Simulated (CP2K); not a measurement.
# GFN1-xTB run of CH5F3InN (SMILES C[NH2]->[In]([F])([F])[F])

What is the vertical ionisation energy of CH5F3InN at GFN1-xTB? The job is set up through an ASE script.

The calculation is run with CP2K 2026.2.

1 further run of the same task is left out (set aside as unsound or not needed).

### Step 1. The structure to begin with

CH5F3InN has 11 atoms, charge 0, and is taken as a singlet. As SMILES, `C[NH2]->[In]([F])([F])[F]`. The shape comes from GFN2-xTB, which is rough for such elements, and wasn't checked as a minimum.

Bond lengths: In1–N2 2.253 Å, N2–C3 1.463 Å, In1–F9 1.959 Å, In1–F10 1.959 Å, In1–F11 1.964 Å, N2–H4 1.018 Å, N2–H5 1.018 Å, C3–H6 1.094 Å, C3–H7 1.090 Å, C3–H8 1.090 Å. Some angles: In1–N2–C3 113.7°, N2–In1–F9 97.2°, N2–In1–F10 97.6°, N2–In1–F11 91.8°, F9–In1–F10 118.1°, F9–In1–F11 119.6°, F10–In1–F11 119.5°, In1–N2–H4 106.6°, In1–N2–H5 106.9°, C3–N2–H4 110.9°.

### Step 2. Energy and forces at GFN1-xTB

Contents of molecule.xyz:

```xyz
11

In    -0.228500    -0.367620    -1.699550
N     -0.259350    -0.429740     0.552180
C      0.427200     0.699510     1.180590
H      0.168040    -1.312950     0.824880
H     -1.237270    -0.464330     0.834020
H      0.393660     0.637140     2.272320
H      1.464830     0.711420     0.846460
H     -0.044840     1.626080     0.852840
F      1.718250    -0.362590    -1.917260
F     -1.187580     1.325280    -1.925450
F     -1.214450    -2.062210    -1.821020
```

Contents of run.py:

```python
import numpy as np
from ase.io import read
from ase.calculators.cp2k import CP2K

atoms = read("molecule.xyz")
atoms.set_cell([19.0, 19.7, 20.2])
atoms.center()
template = """
&FORCE_EVAL
 METHOD QUICKSTEP
 &DFT
  &QS
   METHOD XTB
   EPS_DEFAULT 1.0E-10
   &XTB
    GFN_TYPE 1
    CHECK_ATOMIC_CHARGES F
   &END XTB
  &END QS
  &POISSON
   PERIODIC NONE
   POISSON_SOLVER ANALYTIC
  &END POISSON
  &SCF
   SCF_GUESS ATOMIC
   EPS_SCF 1.0E-06
   MAX_SCF 80
   &DIAGONALIZATION
    ALGORITHM STANDARD
   &END DIAGONALIZATION
   &MIXING
    METHOD BROYDEN_MIXING
    ALPHA 0.2
    NBUFFER 8
   &END MIXING
  &END SCF
  &PRINT
   &MOMENTS
    PERIODIC F
    REFERENCE COM
    MAX_MOMENT 1
   &END MOMENTS
   &MO ON
    ENERGIES T
    OCCUPATION_NUMBERS T
    NDIGITS 6
    &EACH
     QS_SCF 0
    &END EACH
    ADD_LAST NUMERIC
   &END MO
   &HIRSHFELD OFF
   &END HIRSHFELD
  &END PRINT
 &END DFT
 &SUBSYS
 &END SUBSYS
&END FORCE_EVAL
"""
calc = CP2K(command="cp2k.psmp -s", label="job", inp=template, basis_set=None, basis_set_file=None, potential_file=None, pseudo_potential=None, xc=None, cutoff=None, max_scf=None, charge=None, uks=False,
            force_eval_method=None, print_level="LOW", poisson_solver=None, stress_tensor=False)
atoms.calc = calc
print("E / eV:", round(atoms.get_potential_energy(), 6))
forces = atoms.get_forces()
print(np.array2string(forces, precision=5, suppress_small=True))
print("largest force / (eV/A): %.4f" % np.linalg.norm(forces, axis=1).max())
```

Started as:

```
$ OMP_NUM_THREADS=1 python run.py
```

Output:

```text
E / eV: -681.010053
[[-0.0316  -0.05019 -0.1278 ]
 [-0.18733 -0.31345 -0.01687]
 [ 0.11519  0.19926 -0.02295]
 [-0.02273  0.22863  0.01903]
 [ 0.21119  0.08854  0.0154 ]
 [-0.04757 -0.08061 -0.07175]
 [-0.02032 -0.03563  0.07051]
 [-0.0202  -0.03784  0.07184]
 [-0.65743 -0.00334  0.04076]
 [ 0.32331 -0.57369  0.04566]
 [ 0.33749  0.57831 -0.02384]]
largest force / (eV/A): 0.6700
```

job.out:

```text
CP2K| version string:                                       CP2K version 2026.2
 CP2K| Input file name                                                   job.inp

[... 22 lines left out ...]
 *** WARNING in qs_kind_types.F:2330 :: Information provided in the input ***
[... 49 lines left out ...]
  Step     Update method      Time    Convergence         Total energy    Change
[... 53 lines left out ...]
  Repulsive potential energy:                                   0.10089286131319
[... 2 lines left out ...]
  Dispersion energy:                                           -0.00322920635016
[... 5 lines left out ...]
 TB_DIPOLE| Ref. Point [Bohr]      17.15349014      18.47155972      16.19546679
[... 2 lines left out ...]
 TB_DIPOLE| Derivative [a.u.]       0.00000000       0.00000000       0.00000000
[... 38 lines left out ...]
 -------------------------------------------------------------------------------
```

Run time: 3.9 s. Hardware: 1 thread of Intel Xeon Platinum 8488C (Sapphire Rapids), shared host; peak memory 0.19 GiB.

### Step 3. The doublet cation

molecule.xyz is that of step 2.

Contents of calc.py:

```python
import numpy as np
from ase.io import read
from ase.calculators.cp2k import CP2K

atoms = read("molecule.xyz")
atoms.set_cell([19.0, 19.7, 20.2])
atoms.center()
template = """
&FORCE_EVAL
    METHOD Quickstep
    &DFT
        CHARGE 1
        MULTIPLICITY 2
        LSD T
        &QS
            METHOD XTB
            EPS_DEFAULT 1.0E-10
            &XTB
                GFN_TYPE 1
                CHECK_ATOMIC_CHARGES F
            &END XTB
        &END QS
        &POISSON
            PERIODIC NONE
            POISSON_SOLVER ANALYTIC
        &END POISSON
        &SCF
            SCF_GUESS ATOMIC
            EPS_SCF 1.0E-06
            MAX_SCF 50
            &OT
                MINIMIZER DIIS
                PRECONDITIONER FULL_ALL
            &END OT
            &OUTER_SCF
                EPS_SCF 1.0E-06
                MAX_SCF 5
            &END OUTER_SCF
        &END SCF
        &PRINT
            &MOMENTS
                PERIODIC F
                REFERENCE COM
                MAX_MOMENT 1
            &END MOMENTS
            &MO_CUBES
                NLUMO 1
                NHOMO -1
                WRITE_CUBE F
            &END MO_CUBES
            &HIRSHFELD OFF
            &END HIRSHFELD
        &END PRINT
    &END DFT
    &SUBSYS
    &END SUBSYS
&END FORCE_EVAL
"""
calculator = CP2K(command="cp2k.psmp -s", label="mol", inp=template, basis_set=None, basis_set_file=None, potential_file=None, pseudo_potential=None, xc=None, cutoff=None, max_scf=None, charge=None, uks=False,
            force_eval_method=None, print_level="LOW", poisson_solver=None, stress_tensor=False)
atoms.calc = calculator
print("E / eV:", round(atoms.get_potential_energy(), 6))
forces = atoms.get_forces()
print(np.array2string(forces, precision=5, suppress_small=True))
print("largest force / (eV/A): %.4f" % np.linalg.norm(forces, axis=1).max())
```

Started as:

```
$ OMP_NUM_THREADS=1 python calc.py
```

Output:

```text
E / eV: -665.501116
[[-0.01778 -0.02524 -0.44909]
 [ 0.13576  0.20361  1.19197]
 [-0.01539 -0.0143  -0.93394]
 [ 0.11362 -0.00038 -0.26381]
 [-0.05787  0.1038  -0.26521]
 [-0.12055 -0.19697 -0.0285 ]
 [ 0.06824 -0.07488  0.18188]
 [-0.09619  0.02267  0.1838 ]
 [-0.97364 -0.00588  0.14718]
 [ 0.47719 -0.84726  0.15224]
 [ 0.48662  0.83482  0.08348]]
largest force / (eV/A): 1.2168
```

mol.out:

```text
CP2K| version string:                                       CP2K version 2026.2
 CP2K| Input file name                                                   mol.inp

[... 22 lines left out ...]
 *** WARNING in qs_kind_types.F:2330 :: Information provided in the input ***
[... 81 lines left out ...]
  Repulsive potential energy:                                   0.10089286131319
[... 7 lines left out ...]
  outer SCF iter =    1 RMS gradient =   0.18E-05 energy =        -24.4567170009
[... 24 lines left out ...]
  Electronic energy:                                            0.12127243895660
[... 7 lines left out ...]
  outer SCF loop converged in   2 iterations or   60 steps
[... 5 lines left out ...]
 TB_DIPOLE| Derivative [a.u.]       0.00000000       0.00000000       0.00000000
[... 45 lines left out ...]
 -------------------------------------------------------------------------------
```

It took 6 s on 1 thread of Intel Xeon Platinum 8488C (Sapphire Rapids), shared host; peak memory 0.2 GiB.

### Step 4. Outcome

At GFN1-xTB:

```
                                                   quantity         value
                             singlet CH5F3InN: total energy  -25.02666 Eh
singlet CH5F3InN: dipole moment (from atomic charges alone)        5.54 D
                              singlet CH5F3InN: HOMO energy     -12.56 eV
                        singlet CH5F3InN: dispersion energy  -8.48 kJ/mol
                               doublet cation: total energy  -24.45672 Eh
         doublet cation: HOMO energy (highest over α and β)     -18.44 eV
                          doublet cation: dispersion energy  -8.48 kJ/mol
         vertical ionisation energy (to the doublet cation)     15.509 eV
```

In words: The vertical ionisation energy comes to 15.51 eV (1496 kJ/mol). No empirical shift is applied, and without it xTB methods put this difference several eV too high. The dipole (singlet CH5F3InN) comes from point charges on the atoms alone, without atomic dipoles, so it is partial.
